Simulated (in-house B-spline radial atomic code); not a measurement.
# Lv¹¹¹⁺: ionisation energy by several methods

Wanted: one ionisation energy, Lv¹¹¹⁺ to configuration [He] 2s2, up the ladder of functionals.

Program: in-house B-spline radial atomic code version 1. Level of theory: non-relativistic, several functionals, spin-polarised, exact exchange averaged over the configuration; spherical all-electron atom at the radial basis limit. These are calculated values, not measurements, unless marked.

## 1. Starting point

```
element       : livermorium (Z = 116)
charge        : +111
electrons     : 5
configuration : [He] 2s2 2p1
nucleus       : point
```

The outer shells:

[He] 2s2 2p1
```
[He] core
2s [↑↓]
2p [↑ ][  ][  ]
```

Where spins are not typed, each open shell is filled with up spins first.

The configuration is taken from the isoelectronic series, and need not be the lowest at this charge.

## 2. BHandHLYP

Settings, as recorded:

```ini
Z = 116
electrons = 5.0
configuration = [He] 2s2 2p1
hamiltonian = nr
method = bhandhlyp
spin_polarised = True
exact_exchange = averaged over the configuration
```

Started as:

```console
python run_scf.py task.json out
```

One command runs all members of the session, one after another, from task.json.

Results of the run (chosen fields of its result record, rounded):

```text
{
  "status": "converged",
  "scf [iteration, energy, orbital gradient]": [
    [1, -18225.4069273, 16.1],
    [2, -18232.9484042, 0.0408],
    [3, -18232.9485176, 0.0203],
    [4, -18232.9485457, 0.0101],
    [5, -18232.9485549, 6.57e-05],
    [6, -18232.9485549, 9.41e-07]
  ],
  "energy [hartree]": {"total": -18232.9485549, "kinetic": 18232.7509251, "nuclear": -36733.0375738, "coulomb": 372.153273247, "exact_exchange": -49.8089315845, "xc": -55.0062477899},
  "orbitals [hartree, bohr; first row names the columns]": [
    ["name", "occ", "eps", "<r>", "<r^2>", "<1/r>", "r_max", "density_at_nucleus", "spin_orbit_zeta"],
    ["1s up", 1.0, -6570.1108, 0.012986, 0.00022503, 115.61, 0.0086428, 493450.0, "-"],
    ["1s down", 1.0, -6568.5361, 0.012983, 0.00022489, 115.63, 0.0086417, 493640.0, "-"],
    ["2s up", 1.0, -1600.0914, 0.052521, 0.0032191, 28.501, 0.045702, 59913.0, "-"],
    ["2s down", 1.0, -1597.3196, 0.052559, 0.0032237, 28.467, 0.045725, 59740.0, "-"],
    ["2p up", 1.0, -1589.7699, 0.043981, 0.0023236, 28.458, 0.035122, "-", 188.72]
  ],
  "sum_r [bohr^k]": {"-1": 316.6641, "1": 0.1750303, "2": 0.009216292},
  "density_at_nucleus [bohr^-3]": 1106740.0,
  "spin_density_at_nucleus [bohr^-3]": -16.978,
  "mass_velocity [hartree]": -13955.24,
  "darwin [hartree]": 10738.76,
  "radius_at_0.001 [bohr]": 0.2074,
  "radius_enclosing_fraction [bohr]": {"0.5": 0.03167, "0.9": 0.06916, "0.99": 0.1026},
  "slater [hartree]": {
    "F0(2s up,2s up)": 17.182,
    "F0(2s up,2s down)": 17.176,
    "F0(2s up,2p up)": 18.49,
    "G1(2s up,2p up)": 10.103,
    "F0(2s down,2s down)": 17.169,
    "F0(2s down,2p up)": 18.482,
    "F0(2p up,2p up)": 20.654,
    "F2(2p up,2p up)": 9.9797
  },
  "ionisation_energy [hartree]": 1594.26938
}
```

It took 0.11 s on 1 thread, shared host.

The run also solves the next ion with the same method; the record keeps the difference, ionisation_energy. radius_at_0.001 is where the density falls to 0.001 electrons per bohr³.

Radial density 4πr²n(r) and radial functions P(r) = rR(r):

```
r (bohr)     4πr²n  2s down   2p up
0.000655     5.125   0.5256  0.0118
0.000882     8.815   0.6890  0.0211
 0.00119     14.94   0.8959  0.0378
 0.00160     24.54   1.1463  0.0667
 0.00215     38.99   1.4396  0.1167
 0.00289     59.26   1.7633  0.2019
 0.00389     84.97   2.0843  0.3453
 0.00523     112.2   2.3342  0.5777
 0.00704     132.7   2.4060  0.9430
 0.00947     135.4   2.1485  1.4836
  0.0127     114.5   1.4101  2.2162
  0.0171     79.04   0.0779  3.1221
  0.0231     54.08  -1.7453  4.0425
  0.0310     55.70  -3.5322  4.6387
  0.0417     64.49  -4.5945  4.5643
  0.0561     50.76  -4.3236  3.6444
  0.0755     21.54  -2.8923  2.1958
   0.102     3.970  -1.2610  0.8931
   0.137    0.2643  -0.3284  0.2225
   0.184  0.004522  -0.0432  0.0285
```

Clear maxima of the radial density (full grid of the record): 0.0082, 0.042 bohr.

## 3. M06-2X

The settings differ from step 2 so:

```diff
@@ -4,3 +4,3 @@
 hamiltonian = nr
-method = bhandhlyp
+method = m062x
 spin_polarised = True
```

Results of the run:

```text
{
  "status": "converged",
  "scf [iteration, energy, orbital gradient]": [
    [1, -18233.3574855, 0.391],
    [2, -18233.3601315, 0.00142],
    [3, -18233.3601315, 0.00071],
    [4, -18233.3601315, 0.000356],
    [5, -18233.3601315, 1.37e-06],
    [6, -18233.3601315, 7.41e-09]
  ],
  "energy [hartree]": {"total": -18233.3601315, "kinetic": 18233.0633114, "nuclear": -36733.3436486, "coulomb": 371.733523746, "exact_exchange": -53.7918263618, "xc": -51.0214917461},
  "orbitals [hartree, bohr; first row names the columns]": [
    ["name", "occ", "eps", "<r>"],
    ["1s up", 1.0, -6568.7435, 0.012986],
    ["1s down", 1.0, -6567.6392, 0.012985],
    ["2s up", 1.0, -1600.0673, 0.052522],
    ["2s down", 1.0, -1597.4106, 0.052555],
    ["2p up", 1.0, -1589.8887, 0.043982]
  ],
  "sum_r [bohr^k]": {"-1": 316.6668, "1": 0.1750303, "2": 0.009216147},
  "ionisation_energy [hartree]": 1594.26618
}
```

It took 0.25 s on 1 thread, shared host.

Meta-GGA runs start from a PBE run whose iterations are not counted.

## 4. B3LYP

The settings differ from step 3 so:

```diff
@@ -4,3 +4,3 @@
 hamiltonian = nr
-method = m062x
+method = b3lyp
 spin_polarised = True
```

Results of the run:

```text
{
  "status": "converged",
  "scf [iteration, energy, orbital gradient]": [
    [1, -18224.4873657, 16.1],
    [2, -18231.9989861, 0.0727],
    [3, -18231.999209, 0.0361],
    [4, -18231.9992639, 0.0179],
    [5, -18231.9992818, 0.000123],
    [6, -18231.9992818, 7.35e-07]
  ],
  "energy [hartree]": {"total": -18231.9992818, "kinetic": 18231.7009059, "nuclear": -36731.9825606, "coulomb": 375.241865476, "exact_exchange": -19.9224939141, "xc": -87.0369987536},
  "orbitals [hartree, bohr; first row names the columns]": [
    ["name", "occ", "eps", "<r>"],
    ["1s up", 1.0, -6561.2009, 0.012989],
    ["1s down", 1.0, -6559.8068, 0.012986],
    ["2s up", 1.0, -1597.7984, 0.05252],
    ["2s down", 1.0, -1595.4062, 0.052556],
    ["2p up", 1.0, -1586.9451, 0.043982]
  ],
  "sum_r [bohr^k]": {"-1": 316.655, "1": 0.1750323, "2": 0.009216457},
  "ionisation_energy [hartree]": 1594.15975
}
```

Wall time 0.07 s (1 thread, shared host).

## 5. Results

| method | rung | total energy (hartree) | ΔSCF (eV) | −ε highest (eV) |
| --- | --- | --- | --- | --- |
| BHandHLYP | global hybrid | -18232.9486 | 43382.3 | 43259.8 (2p up) |
| M06-2X | global hybrid | -18233.3601 | 43382.2 | 43263.1 (2p up) |
| B3LYP | global hybrid | -18231.9993 | 43379.3 | 43183.0 (2p up) |

**Reading.** For the ionisation energy the methods span 3.0 eV, from B3LYP (43379.3 eV) to BHandHLYP (43382.3 eV), which is 0.0069 % of the mean. No tabulated value is at hand. Relativistic terms that a run leaves out are large in so heavy an atom.

What each method cost (CPU seconds, one thread, shared host; runs marked * also made radial tables):

| method | CPU time |
| --- | --- |
| B3LYP | 0.07 s |
| BHandHLYP* | 0.11 s |
| M06-2X | 0.25 s |
